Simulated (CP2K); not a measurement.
# CH6F2GeSi (SMILES F[SiH](F)[CH2][GeH3]): GFN0-xTB

What is the energy difference between two shapes of CH6F2GeSi at GFN0-xTB? 

The results are computed with CP2K 2026.2.

3 further runs of the same task are left out: 1 that didn't finish, 2 set aside as unsound or not needed.

**1. The system as given**

CH6F2GeSi has 11 atoms, charge 0, and is taken as a singlet. As SMILES, `F[SiH](F)[CH2][GeH3]`. Geometry: a rough force-field guess. This is one conformer, not always the lowest.

Bond lengths: F1–Si2 1.646 Å, Si2–F3 1.697 Å, Si2–C4 1.918 Å, C4–Ge5 1.882 Å, Si2–H6 1.456 Å, C4–H7 1.125 Å, C4–H8 1.121 Å, Ge5–H9 1.600 Å, Ge5–H10 1.530 Å, Ge5–H11 1.523 Å. Some angles: F1–Si2–F3 110.4°, F1–Si2–C4 110.3°, F3–Si2–C4 109.4°, Si2–C4–Ge5 110.2°, F1–Si2–H6 108.8°, F3–Si2–H6 109.1°, C4–Si2–H6 108.7°, Si2–C4–H7 106.6°, Si2–C4–H8 107.2°, Ge5–C4–H7 112.0°.

**2. Energy and gradient at GFN0-xTB**

Contents of molecule.xyz:

```xyz
11

F     -2.948800    -0.352000     0.030200
Si    -1.434600    -0.212400    -0.598800
F     -1.366200     1.082500    -1.693200
C     -0.153800     0.066700     0.801500
Ge     1.587400     0.115300     0.087800
H     -1.101300    -1.445300    -1.297100
H     -0.286300    -0.779300     1.531400
H     -0.423300     1.028700     1.310800
H      2.583700     0.353200     1.317000
H      1.709700     1.297200    -0.876500
H      1.898900    -1.211600    -0.592500
```

Contents of molecule.inp:

```
&GLOBAL
  PROJECT molecule
  RUN_TYPE ENERGY_FORCE
  PRINT_LEVEL MEDIUM
&END GLOBAL

&FORCE_EVAL
  METHOD QS
  &DFT
    CHARGE 0
    MULTIPLICITY 1
    # Quickstep
    &QS
      METHOD XTB
      EPS_DEFAULT 1.0E-10
      &XTB
        GFN_TYPE 0
        CHECK_ATOMIC_CHARGES F
      &END XTB
    &END QS
    # no periodic images
    &POISSON
      PERIODIC NONE
      POISSON_SOLVER ANALYTIC
    &END POISSON
    # self-consistent field
    &SCF
      SCF_GUESS ATOMIC
      EPS_SCF 1.0E-06
      MAX_SCF 150
      ADDED_MOS 8
      &DIAGONALIZATION
        ALGORITHM STANDARD
      &END DIAGONALIZATION
      &MIXING
        METHOD DIRECT_P_MIXING
        ALPHA 0.4
      &END MIXING
    &END SCF
    &PRINT
      &MOMENTS
        PERIODIC F
        REFERENCE COM
        MAX_MOMENT 1
      &END MOMENTS
      &MO ON
        ENERGIES T
        OCCUPATION_NUMBERS T
        NDIGITS 6
        &EACH
          QS_SCF 0
        &END EACH
        ADD_LAST NUMERIC
      &END MO
      &HIRSHFELD OFF
      &END HIRSHFELD
    &END PRINT
  &END DFT
  &SUBSYS
    # vacuum box
    &CELL
      ABC [angstrom] 21.5 18.7 19.2
      PERIODIC NONE
    &END CELL
    &TOPOLOGY
      COORD_FILE_NAME molecule.xyz
      COORD_FILE_FORMAT XYZ
      &CENTER_COORDINATES
      &END CENTER_COORDINATES
    &END TOPOLOGY
  &END SUBSYS
  &PRINT
    &FORCES ON
    &END FORCES
  &END PRINT
&END FORCE_EVAL
```

Command:

```bash
$ OMP_NUM_THREADS=1 cp2k.psmp -i molecule.inp -o molecule.out
```

Output:

```text
CP2K| version string:                                       CP2K version 2026.2
[...]
 GLOBAL| Method name                                                        CP2K
[...]
 GLOBAL| Run type                                                   ENERGY_FORCE
[...]
                             - Atoms:                                         11
[...]
                             - Spherical basis functions:                     42
[...]
 Number of electrons:                                                         32
[...]
 TB_DIPOLE| Moment [Debye]         -0.51531839      -1.46880737       0.08801578
 TB_DIPOLE| Derivative [a.u.]       0.00000000       0.00000000       0.00000000
[...]
 ENERGY| Total FORCE_EVAL ( QS ) energy [hartree]            -17.143401217932741
 FORCES| Atomic forces [hartree/bohr]
 FORCES|   Atom     x               y               z               |f|
 FORCES|      1  8.62485475E-03  3.05949164E-03 -5.12483070E-03   1.04886843E-02
 FORCES|      2  6.36551061E-03  8.19054621E-03 -3.87176749E-03   1.10722787E-02
 FORCES|      3 -2.77966082E-03 -1.85626863E-02  1.65423379E-02   2.50189684E-02
 FORCES|      4 -3.21584138E-02  1.67657116E-04  1.30570266E-02   3.47084662E-02
 FORCES|      5  2.71187539E-02  4.95265924E-03  3.50288030E-03   2.77889514E-02
 FORCES|      6 -3.80634644E-03  5.94707106E-03  6.09464179E-04   7.08712734E-03
 FORCES|      7 -7.34760580E-04  1.30566474E-02 -8.50027589E-03   1.55971345E-02
 FORCES|      8  1.25904325E-03 -1.27327515E-02 -3.53065272E-03   1.32730425E-02
 FORCES|      9 -9.88302955E-03 -4.05763451E-03 -2.06157077E-02   2.32195193E-02
 FORCES|     10  3.37372649E-03 -8.78382452E-03  5.14717239E-03   1.07252500E-02
 FORCES|     11  2.62032216E-03  8.76282409E-03  2.78435314E-03   9.56063788E-03
 FORCES| Sum    -1.77375475E-16 -2.08166817E-16 -1.08420217E-16
 FORCES| Total atomic force                                       2.94194539E-16
[...]
```

Run time: 0.4 s. Hardware: 1 thread of Arm Neoverse N1, shared host; peak memory 0.14 GiB.

**3. The distorted shape at the same level**

Contents of molecule.xyz:

```xyz
11

F     -2.948414    -0.318742     0.042986
Si    -1.493524    -0.239452    -0.562514
F     -1.356052     1.124098    -1.616723
C     -0.049173     0.070071     0.685417
Ge     1.544668     0.060961     0.053584
H     -1.124790    -1.423606    -1.259003
H     -0.286751    -0.862274     1.537362
H     -0.358284     0.924085     1.356973
H      2.494045     0.440592     1.417346
H      1.840207     1.306720    -0.895750
H      1.953198    -1.213599    -0.544143
```

Contents of mol.inp:

```
&GLOBAL
   PROJECT mol
   RUN_TYPE ENERGY_FORCE
   PRINT_LEVEL MEDIUM
&END

&FORCE_EVAL
   METHOD QUICKSTEP
   &DFT
      &QS
         METHOD XTB
         EPS_DEFAULT 1.0E-10
         &XTB
            GFN_TYPE 0
            CHECK_ATOMIC_CHARGES F
         &END
      &END
      # no periodic images
      &POISSON
         PERIODIC NONE
         POISSON_SOLVER ANALYTIC
      &END
      # self-consistent field
      &SCF
         SCF_GUESS ATOMIC
         EPS_SCF 1.0E-06
         MAX_SCF 150
         ADDED_MOS 8
         &DIAGONALIZATION
            ALGORITHM STANDARD
         &END
         &MIXING
            METHOD DIRECT_P_MIXING
            ALPHA 0.4
         &END
      &END
      &PRINT
         &MOMENTS
            PERIODIC F
            REFERENCE COM
            MAX_MOMENT 1
         &END
         &MO ON
            ENERGIES T
            OCCUPATION_NUMBERS T
            NDIGITS 6
            &EACH
               QS_SCF 0
            &END
            ADD_LAST NUMERIC
         &END
         &HIRSHFELD OFF
         &END
      &END
   &END
   &SUBSYS
      &CELL
         ABC 21.4 18.7 19.2
         PERIODIC NONE
      &END
      &TOPOLOGY
         COORD_FILE_NAME molecule.xyz
         COORD_FILE_FORMAT XYZ
         &CENTER_COORDINATES
         &END
      &END
   &END
   &PRINT
      &FORCES ON
      &END
   &END
&END
```

Command:

```bash
$ OMP_NUM_THREADS=1 cp2k.psmp mol.inp > mol.out
```

Output:

```text
CP2K| version string:                                       CP2K version 2026.2
[...]
 GLOBAL| Method name                                                        CP2K
[...]
 GLOBAL| Run type                                                   ENERGY_FORCE
[...]
                             - Atoms:                                         11
[...]
                             - Spherical basis functions:                     42
[...]
 Number of electrons:                                                         32
[...]
 TB_DIPOLE| Moment [Debye]         -2.75120285      -2.66076723       0.12632751
 TB_DIPOLE| Derivative [a.u.]       0.00000000       0.00000000       0.00000000
[...]
 ENERGY| Total FORCE_EVAL ( QS ) energy [hartree]            -17.095887762063995
 FORCES| Atomic forces [hartree/bohr]
 FORCES|   Atom     x               y               z               |f|
 FORCES|      1 -1.90394655E-02  1.21941757E-03  7.76418251E-03   2.05978338E-02
 FORCES|      2  3.75187331E-02  2.42002450E-02 -1.39817692E-02   4.67845814E-02
 FORCES|      3 -4.96718865E-03 -2.17570022E-02  1.58992927E-02   2.74012338E-02
 FORCES|      4 -1.64403742E-01 -2.50325766E-02  9.63688564E-02   1.92203477E-01
 FORCES|      5  1.41311563E-01  3.73372878E-02 -2.62911897E-02   1.48506759E-01
 FORCES|      6 -2.97764322E-03 -3.98118295E-03 -5.95619394E-03   7.75837761E-03
 FORCES|      7  1.22029521E-02  3.11591927E-02 -3.69897853E-02   4.98803723E-02
 FORCES|      8  3.70436674E-03 -5.23808246E-03 -1.37948864E-02   1.52137678E-02
 FORCES|      9 -9.77479116E-03 -9.61296409E-03 -2.82645534E-02   3.14140192E-02
 FORCES|     10 -1.81900124E-03 -1.94466644E-02  1.11775164E-02   2.25037418E-02
 FORCES|     11  8.24421653E-03 -8.84767036E-03 -5.93147001E-03   1.34696219E-02
 FORCES| Sum     2.65412692E-16 -3.29597460E-17  6.41847686E-17
 FORCES| Total atomic force                                       2.75045317E-16
[...]
```

It took 0.4 s on 1 thread of Arm Neoverse N1, shared host; peak memory 0.14 GiB.

**4. Results**

At GFN0-xTB:

| quantity | value |
| --- | --- |
| first shape: total energy | -17.14340 Eh |
| first shape: dipole moment (from atomic charges alone) | 1.56 D |
| first shape: HOMO energy | -11.71 eV |
| first shape: LUMO energy | -5.93 eV |
| first shape: HOMO–LUMO gap | 5.78 eV |
| first shape: dispersion energy | -9.04 kJ/mol |
| first shape: largest force on an atom | 1.785 eV/Å |
| distorted shape: total energy | -17.09589 Eh |
| distorted shape: dipole moment (from atomic charges alone) | 3.83 D |
| distorted shape: HOMO energy | -11.63 eV |
| distorted shape: LUMO energy | -6.20 eV |
| distorted shape: HOMO–LUMO gap | 5.44 eV |
| distorted shape: dispersion energy | -9.05 kJ/mol |
| distorted shape: largest force on an atom | 9.884 eV/Å |
| energy change with the atoms displaced | 1.293 eV |

In words: With the atoms displaced the energy rises by 1.29 eV (125 kJ/mol). The first shape isn't relaxed at this level, so the change isn't measured from a minimum. The largest force (first shape) is 1.78 eV/Å: the shape isn't a stationary point for this species at this level. The dipole (first shape) comes from point charges on the atoms alone, without atomic dipoles, so it is partial. The dipole (distorted shape) comes from point charges on the atoms alone, without atomic dipoles, so it is partial.
